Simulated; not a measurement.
# Nb3Si: the cost of one run

Computed with an electronic-structure code (DFT PBE, scalar-relativistic, plane waves, PAW, unless a step's input says otherwise).

1 further run of the same task is left out (set aside as unsound or not needed).

## 1. The structure to begin with

It takes space group Pm-3m (No. 221, cubic). Conventional cell: a = 4.220 Å, b = 4.220 Å, c = 4.220 Å, α = 90.00°, β = 90.00°, γ = 90.00°. Nb (site symmetry 4/mmm) has 8 Nb at 2.98 Å and 4 Si at 2.98 Å as nearest neighbours. Si (site symmetry m-3m) is surrounded by 12 Nb at 2.98 Å.

As a file:

```
CELL_PARAMETERS angstrom
4.22000 0.00000 0.00000
0.00000 4.22000 0.00000
0.00000 0.00000 4.22000
ATOMIC_POSITIONS crystal
Nb 0.00000 0.50000 0.50000
Nb 0.50000 0.00000 0.50000
Nb 0.50000 0.50000 0.00000
Si 0.00000 0.00000 0.00000
```

The structure comes from the Crystallography Open Database.

## 2. A change within a subgroup

What differs from the listed cell: strain xx, yy, zz, yz, xz, xy = -1.5, -1.5, -1.5, -1.0, -1.0, +1.0 %.

The input, input.yaml:

```yaml
crystal:
  lattice:
    - [4.1575862, 0.0422, -0.0422]
    - [0.0422, 4.1575862, -0.0422]
    - [-0.0422, -0.0422, 4.1575862]
  atoms:
    - { symbol: Nb, position: [0.0, 0.5, 0.5] }
    - { symbol: Nb, position: [0.5, 0.0, 0.5] }
    - { symbol: Nb, position: [0.5, 0.5, 0.0] }
    - { symbol: Si, position: [0.0, 0.0, 0.0] }
basis:
  ecutwfc: 420
kpoints:
  mp_grid: { grid: [9, 9, 9] }
hamiltonian:
  xc: pbe
scf:
  occupations: { method: gaussian, width: 0.1 }
output:
  forces: true
  stress: true
  eigenvalues: true
```

Q: Estimate wall time and peak memory on 1 thread of an x86-64 CPU, shared host.

About 4.2 s, with a peak of 0.47 GiB.
